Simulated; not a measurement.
# BiTe2: one candidate structure, part 3 of 4

Where does BiTe2 go from the start given, anatase type (I4_1/amd, No. 141)?

DFT PBE, scalar-relativistic, plane waves, PAW. Earlier steps stand in the parts before.

### Step 4. Relaxing cell and atoms (candidate A)

Contents of input.yaml:

```yaml
crystal:
  lattice:
    - [-3.0377257833, 3.0377257833, 7.5407497253]
    - [3.0377257833, -3.0377257833, 7.5407497253]
    - [3.0377257833, 3.0377257833, -7.5407497253]
  atoms:
    - { symbol: Bi, position: [0.0, 0.0, 0.0] }
    - { symbol: Bi, position: [0.75, 0.25, 0.5] }
    - { symbol: Te, position: [0.2045642764, 0.2045642764, 0.0] }
    - { symbol: Te, position: [0.9545642764, 0.4545642764, 0.5] }
    - { symbol: Te, position: [0.5454357236, 0.0454357236, 0.5] }
    - { symbol: Te, position: [0.7954357236, 0.7954357236, 0.0] }
basis:
  ecutwfc: 420
kpoints:
  mp_grid: { grid: [10, 10, 10] }
hamiltonian:
  xc: pbe
scf:
  occupations: { method: gaussian, width: 0.1 }
output:
  forces: true
  stress: true
  eigenvalues: true
relax:
  adjacent_minimum: "off"
  f_tol: 0.01
  max_steps: 80
  cell: { stress_tol: 0.05 }
```

Run with:

```
$ dft run input.yaml --threads 1 --pin off --max-ram 2560MiB --backend cpu --events-out ev --progress --plain --runs-dir out
```

Log:

```text
Warning: RAYON_NUM_THREADS=1 ignored (pool sized by the plan → 1); use --threads N
basis.fft_grid_basis auto: the FFT boxes are laid along the combinations [[1, 0, 1], [0, 1, 1], [0, 0, 1]] of the cell's own vectors, 6.075, 6.075 and 8.679 Å long. The dense box has 45×45×60 points. Along the cell's own vectors, as sized, it would have 60×60×60, 1.78 times as many. Of the 16 symmetry operations that the crystal satisfies within crystal.symmetry.tolerance (time reversal apart; of a slab, those that keep its plane) the dense box along the cell's own vectors carries 16, and the one as laid loses 14 of those. basis.fft_grid_basis: typed keeps the cell's own vectors: state it where this run's energies or levels are differenced outside the engine with another run's, or held beside a run that keeps those vectors.
Engine: dft, aarch64-unknown-linux-gnu
Pseudopotentials: kind: paw
Pseudopotential: Bi, paw, valence charge 15, recommended cutoff 420 eV (normal), Bi.paw
Pseudopotential: Te, paw, valence charge 16, recommended cutoff 420 eV (normal), Te.paw
Functional definition: PBE
  parameter kappa = 0.804
  parameter beta = 0.06672455060314922
  exchange = pbe_x(kappa = kappa, mu = beta*pi^2/3)
  correlation = pbe_c(beta = beta)
Crystal: 6 atoms, lattice volume = 278.337 Å³
Basis set: ecut = 420 eV, 5457 PW (Γ), FFT grids on a1+a3, a2+a3, a3, exchange–correlation on 90×90×120 points (8 copies of the dense FFT grid, shifted against one another)
Bands: 57, of which v1, the nominal top of the filled ones, is band 47 counted from 1 (46 counted from 0)
Symmetry: 16 space group operations
Space group: I41/amd (ITA 141), of the structure as read, at distance tolerance 6.5e-5 Å
k-points: 102 of 1000
Non-local potential: Bi, projectors of the file, l = 0: 2, l = 1: 2, l = 2: 2, l = 3: 2
Non-local potential: Te, projectors of the file, l = 0: 2, l = 1: 2, l = 2: 2, l = 3: 2
PAW form: soft (Blöchl's): semilocal exchange-correlation on the pseudo side does not see the compensation charge
PAW one-centre angular grid: Bi, 590 points (default); XC on 64 Gauss nodes
PAW one-centre angular grid: Te, 590 points (default); XC on 64 Gauss nodes
Initial density: superposition of atomic densities (neutral atoms: chi_scale 0, normalization atom), corrected by the library's trained network
Initial wavefunctions: pseudopotential atomic-orbital guess
Functional: x = pbe(κ = 0.804, μ = 0.2195149727645171), c = pbe(β = 0.06672455060314922)
SCF iter   1: F=—  HF=-52711.772546 eV  |F-HF|=—  |Δ(HF+E_count)|=         —  Δρ=3.15e-3  dr2=4.62e-2  ethr=1.77e-3  ⟨swp⟩=7.5  Hψ=24039  notcnv=0  defer=90
preconditioner: auto → LDOS  [metal: Δε(μ)=0.000 eV  Ē_g=8.181 eV  σ=0.100 eV  W_gap=0.00  n_scr=52 (ndim 8)  ℏωp=13.0 eV  f_vac=0.218  D(μ)=12.32/eV (n_scr^D=102)  β→1.0]
SCF iter   2: F=—  HF=-52711.760192 eV  |F-HF|=—  |Δ(HF+E_count)|=   1.24e-2  Δρ=1.42e-3  dr2=5.59e-3  ethr=4.91e-5  ⟨swp⟩=2.6  Hψ=10725  notcnv=0  defer=172
SCF iter   3: F=—  HF=-52711.759415 eV  |F-HF|=—  |Δ(HF+E_count)|=   7.77e-4  Δρ=3.48e-4  dr2=4.84e-4  ethr=5.95e-6  ⟨swp⟩=2.4  Hψ=10309  notcnv=0  defer=172
SCF iter   4: F=—  HF=-52711.759473 eV  |F-HF|=—  |Δ(HF+E_count)|=   5.77e-5  Δρ=1.24e-4  dr2=6.46e-5  ethr=5.15e-7  ⟨swp⟩=2.1  Hψ=9539  notcnv=0  defer=172
SCF iter   5: F=—  HF=-52711.759442 eV  |F-HF|=—  |Δ(HF+E_count)|=   3.09e-5  Δρ=3.43e-5  dr2=3.78e-6  ethr=6.87e-8  ⟨swp⟩=2.0  Hψ=10386  notcnv=0  defer=172
SCF iter   6: F=—  HF=-52711.759442 eV  |F-HF|=—  |Δ(HF+E_count)|=   3.60e-7  Δρ=1.08e-5  dr2=4.33e-7  ethr=4.03e-9  ⟨swp⟩=2.0  Hψ=10409  notcnv=0  defer=172
SCF iter   7: F=-52711.759442 eV  HF=-52711.759442 eV  |F-HF|=3.71e-8  |Δ(HF+E_count)|=   6.37e-8  Δρ=3.58e-6  dr2=6.98e-8  ethr=1.06e-10  ⟨swp⟩=12.5  Hψ=29016  notcnv=0
SCF 1 converged in 7 iterations: F = -52711.759442 eV  dr2 = 6.98e-8
relax step   1: F+E_penalty+E_count = -52711.75944231 eV  Δ(F+E_penalty+E_count) = +0.000e0 eV  max|allowed force component| = 1.457e-1 eV/Å  Δτ_max = 0.0000 Å  P = +0.113 GPa  Ω = 278.337 Å³  (7 SCF iters, dr2 threshold 1.00e-7 eV, accepted)
Crystal: 6 atoms, lattice volume = 277.420 Å³
Basis set: ecut = 420 eV, 5433 PW (Γ), FFT grids on a1+a3, a2+a3, a3, exchange–correlation on 90×90×120 points (8 copies of the dense FFT grid, shifted against one another)
Initial density: handed on by an earlier stage of this run
Initial wavefunctions: those handed on with the density
iter 1 solved again at ethr=6.56e-6 eV; its pass at ethr=3.10e-3 eV (dr2=6.17e-3 eV) is discarded
SCF iter   1: F=—  HF=-52711.777323 eV  |F-HF|=—  |Δ(HF+E_count)|=         —  Δρ=1.44e-3  dr2=6.38e-3  ethr=6.56e-6  ⟨swp⟩=3.3  Hψ=28847  notcnv=0
preconditioner: auto → LDOS  [metal: Δε(μ)=0.007 eV  Ē_g=8.168 eV  σ=0.100 eV  W_gap=0.04  n_scr=52 (ndim 8)  ℏωp=13.0 eV  f_vac=0.212  D(μ)=12.33/eV (n_scr^D=102)  β→1.0]
SCF iter   2: F=—  HF=-52711.776019 eV  |F-HF|=—  |Δ(HF+E_count)|=   1.30e-3  Δρ=7.15e-4  dr2=1.29e-3  ethr=6.56e-6  ⟨swp⟩=2.0  Hψ=7523  notcnv=0
SCF iter   3: F=—  HF=-52711.775851 eV  |F-HF|=—  |Δ(HF+E_count)|=   1.69e-4  Δρ=1.28e-4  dr2=6.74e-5  ethr=1.37e-6  ⟨swp⟩=2.9  Hψ=10626  notcnv=0
SCF iter   4: F=—  HF=-52711.775847 eV  |F-HF|=—  |Δ(HF+E_count)|=   3.22e-6  Δρ=7.63e-5  dr2=1.44e-5  ethr=7.17e-8  ⟨swp⟩=2.0  Hψ=10666  notcnv=0
SCF iter   5: F=-52711.775845 eV  HF=-52711.775845 eV  |F-HF|=2.23e-7  |Δ(HF+E_count)|=   2.53e-6  Δρ=1.09e-5  dr2=4.36e-7  ethr=6.38e-10  ⟨swp⟩=7.0  Hψ=30192  notcnv=0
SCF 2 converged in 5 iterations: F = -52711.775845 eV  dr2 = 4.36e-7
relax step   2: F+E_penalty+E_count = -52711.77584512 eV  Δ(F+E_penalty+E_count) = -1.640e-2 eV  max|allowed force component| = 3.644e-2 eV/Å  Δτ_max = 0.0477 Å  P = -0.036 GPa  Ω = 277.420 Å³  energy of the carried Pulay correction = +1.141e-4 eV  (5 SCF iters, dr2 threshold 6.00e-7 eV, accepted)
Crystal: 6 atoms, lattice volume = 274.061 Å³
Basis set: ecut = 420 eV, 5377 PW (Γ), FFT grids on a1+a3, a2+a3, a3, exchange–correlation on 90×90×120 points (8 copies of the dense FFT grid, shifted against one another)
iter 1 solved again at ethr=1.22e-5 eV; its pass at ethr=3.10e-3 eV (dr2=1.15e-2 eV) is discarded
SCF iter   1: F=—  HF=-52711.798540 eV  |F-HF|=—  |Δ(HF+E_count)|=         —  Δρ=2.10e-3  dr2=1.25e-2  ethr=1.22e-5  ⟨swp⟩=2.4  Hψ=29249  notcnv=0
preconditioner: auto → LDOS  [metal: Δε(μ)=0.001 eV  Ē_g=8.176 eV  σ=0.100 eV  W_gap=0.01  n_scr=52 (ndim 8)  ℏωp=13.1 eV  f_vac=0.199  D(μ)=11.36/eV (n_scr^D=102)  β→1.0]
SCF iter   2: F=—  HF=-52711.796404 eV  |F-HF|=—  |Δ(HF+E_count)|=   2.14e-3  Δρ=9.30e-4  dr2=2.14e-3  ethr=1.22e-5  ⟨swp⟩=2.0  Hψ=7570  notcnv=0
SCF iter   3: F=—  HF=-52711.796191 eV  |F-HF|=—  |Δ(HF+E_count)|=   2.13e-4  Δρ=1.58e-4  dr2=1.02e-4  ethr=2.28e-6  ⟨swp⟩=2.0  Hψ=7382  notcnv=0
SCF iter   4: F=—  HF=-52711.796213 eV  |F-HF|=—  |Δ(HF+E_count)|=   2.22e-5  Δρ=7.54e-5  dr2=1.46e-5  ethr=1.08e-7  ⟨swp⟩=2.5  Hψ=10362  notcnv=0
SCF iter   5: F=—  HF=-52711.796211 eV  |F-HF|=—  |Δ(HF+E_count)|=   2.05e-6  Δρ=1.78e-5  dr2=9.27e-7  ethr=1.55e-8  ⟨swp⟩=2.0  Hψ=10653  notcnv=0
SCF iter   6: F=-52711.796211 eV  HF=-52711.796211 eV  |F-HF|=2.18e-8  |Δ(HF+E_count)|=   2.86e-7  Δρ=3.88e-6  dr2=3.88e-8  ethr=1.43e-10  ⟨swp⟩=8.8  Hψ=27486  notcnv=0
SCF 3 converged in 6 iterations: F = -52711.796211 eV  dr2 = 3.88e-8
relax step   3: F+E_penalty+E_count = -52711.79621130 eV  Δ(F+E_penalty+E_count) = -2.037e-2 eV  max|allowed force component| = 1.674e-2 eV/Å  Δτ_max = 0.0874 Å  P = -0.140 GPa  Ω = 274.061 Å³  energy of the carried Pulay correction = +5.355e-4 eV  (6 SCF iters, dr2 threshold 1.35e-7 eV, accepted)
[... from here on, the SCF cycles and remarks between the steps are left out ...]
relax step   4: F+E_penalty+E_count = -52711.83762984 eV  Δ(F+E_penalty+E_count) = -4.142e-2 eV  max|allowed force component| = 1.523e-2 eV/Å  Δτ_max = 0.1682 Å  P = -0.263 GPa  Ω = 265.297 Å³  energy of the carried Pulay correction = +1.659e-3 eV  (6 SCF iters, dr2 threshold 6.00e-7 eV, accepted)
relax step   5: F+E_penalty+E_count = -52711.88899230 eV  Δ(F+E_penalty+E_count) = -5.136e-2 eV  max|allowed force component| = 1.223e-1 eV/Å  Δτ_max = 0.1618 Å  P = -0.191 GPa  Ω = 254.039 Å³  energy of the carried Pulay correction = +3.157e-3 eV  (6 SCF iters, dr2 threshold 4.04e-7 eV, accepted)
relax step   6: F+E_penalty+E_count = -52711.98886596 eV  Δ(F+E_penalty+E_count) = -9.987e-2 eV  max|allowed force component| = 2.275e-1 eV/Å  Δτ_max = 0.1814 Å  P = -0.281 GPa  Ω = 242.692 Å³  energy of the carried Pulay correction = +4.732e-3 eV  (6 SCF iters, dr2 threshold 6.00e-7 eV, accepted)
relax step   7: F+E_penalty+E_count = -52712.16270572 eV  Δ(F+E_penalty+E_count) = -1.738e-1 eV  max|allowed force component| = 3.893e-1 eV/Å  Δτ_max = 0.1932 Å  P = -0.192 GPa  Ω = 230.838 Å³  energy of the carried Pulay correction = +6.454e-3 eV  (6 SCF iters, dr2 threshold 6.00e-7 eV, accepted)
relax step   8: F+E_penalty+E_count = -52712.33488052 eV  Δ(F+E_penalty+E_count) = -1.722e-1 eV  max|allowed force component| = 5.370e-1 eV/Å  Δτ_max = 0.1948 Å  P = +0.304 GPa  Ω = 219.567 Å³  energy of the carried Pulay correction = +8.167e-3 eV  (6 SCF iters, dr2 threshold 6.00e-7 eV, accepted)
relax step   9: F+E_penalty+E_count = -52712.52858668 eV  Δ(F+E_penalty+E_count) = -1.937e-1 eV  max|allowed force component| = 3.698e-1 eV/Å  Δτ_max = 0.1946 Å  P = +0.093 GPa  Ω = 213.427 Å³  energy of the carried Pulay correction = +9.133e-3 eV  (7 SCF iters, dr2 threshold 6.00e-7 eV, accepted)
relax step  10: F+E_penalty+E_count = -52712.67385731 eV  Δ(F+E_penalty+E_count) = -1.453e-1 eV  max|allowed force component| = 2.323e-1 eV/Å  Δτ_max = 0.1949 Å  P = +0.159 GPa  Ω = 207.462 Å³  energy of the carried Pulay correction = +1.010e-2 eV  (6 SCF iters, dr2 threshold 6.00e-7 eV, accepted)
relax step  11: F+E_penalty+E_count = -52712.77853867 eV  Δ(F+E_penalty+E_count) = -1.047e-1 eV  max|allowed force component| = 1.624e-1 eV/Å  Δτ_max = 0.1944 Å  P = +0.234 GPa  Ω = 202.720 Å³  energy of the carried Pulay correction = +1.088e-2 eV  (6 SCF iters, dr2 threshold 6.00e-7 eV, accepted)
relax step  12: F+E_penalty+E_count = -52712.79137252 eV  Δ(F+E_penalty+E_count) = -1.283e-2 eV  max|allowed force component| = 9.785e-2 eV/Å  Δτ_max = 0.1943 Å  P = -0.141 GPa  Ω = 200.260 Å³  energy of the carried Pulay correction = +1.129e-2 eV  (6 SCF iters, dr2 threshold 6.00e-7 eV, accepted)
relax step  13: F+E_penalty+E_count = -52712.80574432 eV  Δ(F+E_penalty+E_count) = -1.437e-2 eV  max|allowed force component| = 3.633e-2 eV/Å  Δτ_max = 0.0499 Å  P = -0.038 GPa  Ω = 200.651 Å³  energy of the carried Pulay correction = +1.122e-2 eV  (5 SCF iters, dr2 threshold 5.98e-7 eV, accepted)
relax step  14: F+E_penalty+E_count = -52712.80675225 eV  Δ(F+E_penalty+E_count) = -1.008e-3 eV  max|allowed force component| = 3.408e-3 eV/Å  Δτ_max = 0.0229 Å  P = +0.065 GPa  Ω = 200.680 Å³  energy of the carried Pulay correction = +1.122e-2 eV  (5 SCF iters, dr2 threshold 8.25e-8 eV, accepted)
relax step  15: F+E_penalty+E_count = -52712.80671894 eV  Δ(F+E_penalty+E_count) = +3.331e-5 eV  max|allowed force component| = 5.608e-4 eV/Å  Δτ_max = 0.0006 Å  P = -0.034 GPa  Ω = 201.111 Å³  energy of the carried Pulay correction = +1.115e-2 eV  (5 SCF iters, dr2 threshold 1.37e-8 eV, accepted)
Basis set: ecut = 420 eV, 3937 PW (Γ), FFT grids on a1+a3, a2+a3, a3, exchange–correlation on 90×90×96 points (8 copies of the dense FFT grid, shifted against one another)
Initial wavefunctions: pseudopotential atomic-orbital guess (no wavefunctions were taken with the density)
iter 1 solved again at ethr=2.73e-7 eV; its pass at ethr=3.10e-3 eV (dr2=2.56e-4 eV) is discarded
SCF iter   1: F=—  HF=-52712.802272 eV  |F-HF|=—  |Δ(HF+E_count)|=         —  Δρ=2.77e-4  dr2=6.62e-6  ethr=2.73e-7  ⟨swp⟩=3.9  Hψ=39920  notcnv=0
preconditioner: auto → Kerker (q_TF=auto, 2.403 Å⁻¹)  [metal: Δε(μ)=0.006 eV  Ē_g=8.292 eV  σ=0.100 eV  W_gap=0.03  n_scr=58 (ndim 8)  ℏωp=15.3 eV  f_vac=0.000  D(μ)=3.55/eV (n_scr^D=14)]
SCF iter   2: F=—  HF=-52712.803651 eV  |F-HF|=—  |Δ(HF+E_count)|=   1.38e-3  Δρ=1.42e-4  dr2=1.75e-6  ethr=7.04e-9  ⟨swp⟩=3.0  Hψ=11031  notcnv=0
SCF iter   3: F=—  HF=-52712.804104 eV  |F-HF|=—  |Δ(HF+E_count)|=   4.53e-4  Δρ=9.29e-6  dr2=2.52e-8  ethr=1.86e-9  ⟨swp⟩=2.0  Hψ=8420  notcnv=0
SCF iter   4: F=—  HF=-52712.804105 eV  |F-HF|=—  |Δ(HF+E_count)|=   1.37e-6  Δρ=1.11e-6  dr2=1.78e-9  ethr=2.68e-11  ⟨swp⟩=2.0  Hψ=8493  notcnv=0
SCF iter   5: F=—  HF=-52712.804105 eV  |F-HF|=—  |Δ(HF+E_count)|=   1.03e-8  Δρ=3.35e-7  dr2=3.97e-10  ethr=1.90e-12  ⟨swp⟩=3.0  Hψ=10897  notcnv=0
SCF iter   6: F=-52712.804105 eV  HF=-52712.804105 eV  |F-HF|=2.18e-11  |Δ(HF+E_count)|=  6.84e-10  Δρ=1.13e-7  dr2=3.44e-11  ethr=1.00e-12  ⟨swp⟩=6.3  Hψ=25806  notcnv=0
SCF 16 converged in 6 iterations: F = -52712.804105 eV  dr2 = 3.44e-11
relax step  16: F+E_penalty+E_count = -52712.80410502 eV  Δ(F+E_penalty+E_count) = +2.614e-3 eV  max|allowed force component| = 5.640e-4 eV/Å  Δτ_max = 0.0000 Å  P = -0.047 GPa  Ω = 201.111 Å³  stress off target by 4.89e-2 GPa  SCF on the basis re-selected at this cell (its energy is not comparable with the rows above)  (6 SCF iters)
basis re-selected at this cell: Δ(F+E_penalty+E_count) = +2.614e-3 eV, ΔP = -0.013 GPa vs the last step (what re-selecting the basis moved, of the pressure what is left beyond the Pulay correction that the steps carried, after the strain that the cell walked since its last selection, with what the two solves' SCF thresholds leave and, on support functions, any second-order correction that the steps lacked; it is no measure of the basis error at this ecutwfc). The dense FFT grid was sized anew with the basis: this SCF ran on 45×45×48 points, the steps before it on 45×45×60, so part of this shift can come from that change (see relax.cell in the input reference). This SCF's stress stands 4.89e-2 GPa from its target on what of the cell is left free (relax.cell.stress_tol is 5.00e-2 GPa) and its largest allowed force component is 5.64e-4 eV/Å (relax.f_tol is 1.00e-2 eV/Å): within both
SCF converged after 6 iterations
Free energy (F): -52712.804105 eV
Harris-Foulkes:  -52712.804105 eV  (|F-HF|=2.18e-11)
Internal energy: -52712.786342 eV  (E = F + TS)
E sigma→0 (E₀):  -52712.795223 eV
Entropy (-TS):   -0.017763 eV (-2.961 meV/atom)
Fermi energy:    9.698742 eV
--- Per-component energies (eV) ---
  E_band       = -1241.667223
  E_kinetic    = 1321.150786
  E_local      = -7843.557331  (includes V_loc(G=0)·N_el)
  E_nonlocal   = -120.284742
  E_hartree    = 4096.692433
  E_xc         = -798.581769
  E_vxc        = -703.040162  (∫ρ·V_xc dr)
  E_paw        = -39973.455620  (= ΣΔE_a)
  E_vpaw       = -2089.319286  (= ΣTr[D̂ρ^β])
  E_aug_tail   = -0.001565  (compensation charges beyond the density's cutoff)
  E_ewald      = -9394.748534
  E_smearing   = -0.017763  (= −TS)
  E_closure    = -0.000000  (closes the sum)
  Σ components = -52712.804105   (vs F -52712.804105, Δ=0.00e0)
--- Forces (eV/Å), atoms counted from 1 ---
  atom   1  Bi     0.00000000     0.00000000    -0.00000000
  atom   2  Bi     0.00000000     0.00000000     0.00000000
  atom   3  Te     0.00000000     0.00000000    -0.00056404
  atom   4  Te     0.00000000     0.00000000    -0.00056404
  atom   5  Te    -0.00000000     0.00000000     0.00056404
  atom   6  Te    -0.00000000     0.00000000     0.00056404
  max |Σ_I F_I| component: 3.69e-18 eV/Å
--- Stress (GPa, compression-positive) ---
       -0.045894       0.000000      -0.000000
        0.000000      -0.045894       0.000000
       -0.000000       0.000000      -0.048930
  P = ⅓ Tr σ = -0.0469 GPa (-0.469 kbar)
--- Band table (eV; the first three rows and the last of 102) ---
  k-point 0: bands = ["-27.5227", "-27.5215", "-27.5144", "-27.5130", "-27.5058", "-27.5056", "-27.5007", "-27.4990", "-27.4836", "-27.4836", "-27.4787", "-27.4787", "-27.4642", "-27.4639", "-27.4639", "-27.4639", "-27.4639", "-27.4628", "-27.4580", "-27.4569", "-13.8359", "-13.8239", "-13.8215", "-13.8215", "-13.8215", "-13.8207", "-13.8143", "-13.8025", "-13.8025", "-13.8024", "-3.7971", "-1.4251", "-1.4106", "-0.9114", "-0.2825", "-0.1268", "5.2758", "5.2758", "5.3179", "5.3245", "5.3245", "5.8481", "5.8481", "5.9959", "8.4288", "8.5005", "10.6154", "10.6154", "12.0697", "12.1883", "12.3979", "12.4053", "12.4053", "12.7921", "12.7921", "16.2579", "16.6117"]
  k-point 1: bands = ["-27.5223", "-27.5212", "-27.5142", "-27.5129", "-27.5060", "-27.5058", "-27.5016", "-27.5000", "-27.4831", "-27.4830", "-27.4787", "-27.4786", "-27.4641", "-27.4639", "-27.4639", "-27.4639", "-27.4639", "-27.4628", "-27.4579", "-27.4569", "-13.8358", "-13.8247", "-13.8241", "-13.8207", "-13.8202", "-13.8181", "-13.8146", "-13.8030", "-13.8027", "-13.8026", "-3.7358", "-1.4375", "-1.4072", "-0.9575", "-0.3495", "-0.2702", "5.0779", "5.3048", "5.4660", "5.4900", "5.7251", "5.8269", "5.9278", "6.3186", "8.2369", "8.3467", "10.4317", "10.5075", "12.0909", "12.1084", "12.2350", "12.4200", "12.4797", "12.5789", "12.6381", "16.2410", "16.2770"]
  k-point 2: bands = ["-27.5210", "-27.5203", "-27.5135", "-27.5124", "-27.5066", "-27.5064", "-27.5042", "-27.5025", "-27.4821", "-27.4818", "-27.4787", "-27.4785", "-27.4640", "-27.4639", "-27.4639", "-27.4639", "-27.4638", "-27.4626", "-27.4576", "-27.4568", "-13.8356", "-13.8276", "-13.8240", "-13.8189", "-13.8187", "-13.8156", "-13.8147", "-13.8042", "-13.8038", "-13.8030", "-3.5535", "-1.4664", "-1.3969", "-1.0759", "-0.6492", "-0.5207", "5.0666", "5.2777", "5.9462", "6.0014", "6.1046", "6.1761", "6.3486", "6.8846", "7.7553", "7.9364", "9.9154", "10.1106", "11.6925", "11.7993", "11.8940", "11.9732", "12.3605", "12.5567", "13.1116", "15.6485", "15.7272"]
  k-point 101: bands = ["-27.5221", "-27.5221", "-27.5137", "-27.5137", "-27.5057", "-27.5057", "-27.4999", "-27.4999", "-27.4836", "-27.4836", "-27.4787", "-27.4787", "-27.4642", "-27.4642", "-27.4635", "-27.4635", "-27.4635", "-27.4635", "-27.4575", "-27.4575", "-13.8322", "-13.8322", "-13.8243", "-13.8243", "-13.8191", "-13.8191", "-13.8082", "-13.8082", "-13.7996", "-13.7996", "-2.6885", "-2.6885", "-1.8559", "-1.8559", "0.6002", "0.6002", "4.0691", "4.0691", "6.5528", "6.5528", "6.6995", "6.6995", "6.7539", "6.7539", "7.3247", "7.3247", "10.0908", "10.0908", "11.3947", "11.3947", "11.7032", "11.7032", "13.3966", "13.3966", "13.4312", "13.4312", "15.2396"]
--- Relaxed structure (15 steps of the walk, 15 accepted, 1 SCFs on fresh bases) ---
  F+E_penalty+E_count = -52712.80410502 eV   max|allowed force component| = 5.640e-4 eV/Å   (the final SCF, on the basis selected at the relaxed cell)
  cell:  # Å, volume = 201.1113 Å³
    - [-3.152586020555452, 3.1525860205554523, 5.058743597144989]
    - [3.152586020555452, -3.1525860205554523, 5.058743597144989]
    - [3.152586020555452, 3.1525860205554523, -5.058743597144989]
  atoms:
    - { symbol: Bi, position: [4.447566677580458e-18, 4.447566677580458e-18, 1.6840728162175175e-34] }
    - { symbol: Bi, position: [0.75, 0.2500000000000001, 0.5] }
    - { symbol: Te, position: [0.31988837588432145, 0.31988837588432145, 3.3283372642961213e-34] }
    - { symbol: Te, position: [1.0698883758843216, 0.5698883758843215, 0.5] }
    - { symbol: Te, position: [0.4301116241156786, -0.06988837588432142, 0.5] }
    - { symbol: Te, position: [0.6801116241156787, 0.6801116241156787, -3.4070505589833455e-34] }
```

Run time: 27 min. Hardware: 1 thread of Arm Neoverse V1, shared host; peak memory 1.2 GiB.

The steps of the relaxation:

| step | E - E(step 1) (eV/cell) | largest force component (eV/Å) | pressure (GPa) | volume (Å³) |
| --- | --- | --- | --- | --- |
| 1 | 0.0000 | 0.1457 | 0.11 | 278.34 |
| 2 | -0.0164 | 0.0364 | -0.04 | 277.42 |
| 3 | -0.0368 | 0.0167 | -0.14 | 274.06 |
| 4 | -0.0782 | 0.0152 | -0.26 | 265.30 |
| 5 | -0.1295 | 0.1223 | -0.19 | 254.04 |
| 6 | -0.2294 | 0.2275 | -0.28 | 242.69 |
| 7 | -0.4033 | 0.3893 | -0.19 | 230.84 |
| 8 | -0.5754 | 0.5370 | 0.30 | 219.57 |
| 9 | -0.7691 | 0.3698 | 0.09 | 213.43 |
| 10 | -0.9144 | 0.2323 | 0.16 | 207.46 |
| 11 | -1.0191 | 0.1624 | 0.23 | 202.72 |
| 12 | -1.0319 | 0.0978 | -0.14 | 200.26 |
| 13 | -1.0463 | 0.0363 | -0.04 | 200.65 |
| 14 | -1.0473 | 0.0034 | 0.06 | 200.68 |
| 15 | -1.0473 | 0.0006 | -0.03 | 201.11 |
| 16 | -1.0447 | 0.0006 | -0.05 | 201.11 |

Step 1 is the start. Step 16 repeats the geometry before it on a plane-wave basis chosen anew for that cell, so its energy need not be comparable with the rows above.

Lengths and angles in the start's conventional setting:

|  | before | after | change |
| --- | --- | --- | --- |
| a (Å) | 6.075 | 6.305 | +3.8 % |
| b (Å) | 6.075 | 6.305 | +3.8 % |
| c (Å) | 15.081 | 10.117 | -32.9 % |
| volume (Å³/atom) | 46.39 | 33.52 | -27.7 % |
| shortest distance (Å) | 3.085 | 3.231 | +4.7 % |
| space group (0.01 Å) | I4_1/amd | I4_1/amd | same |

The run keeps the 16 symmetry operations of the start, so it could not have lowered the symmetry.

(Continued in part 4 of 4.)
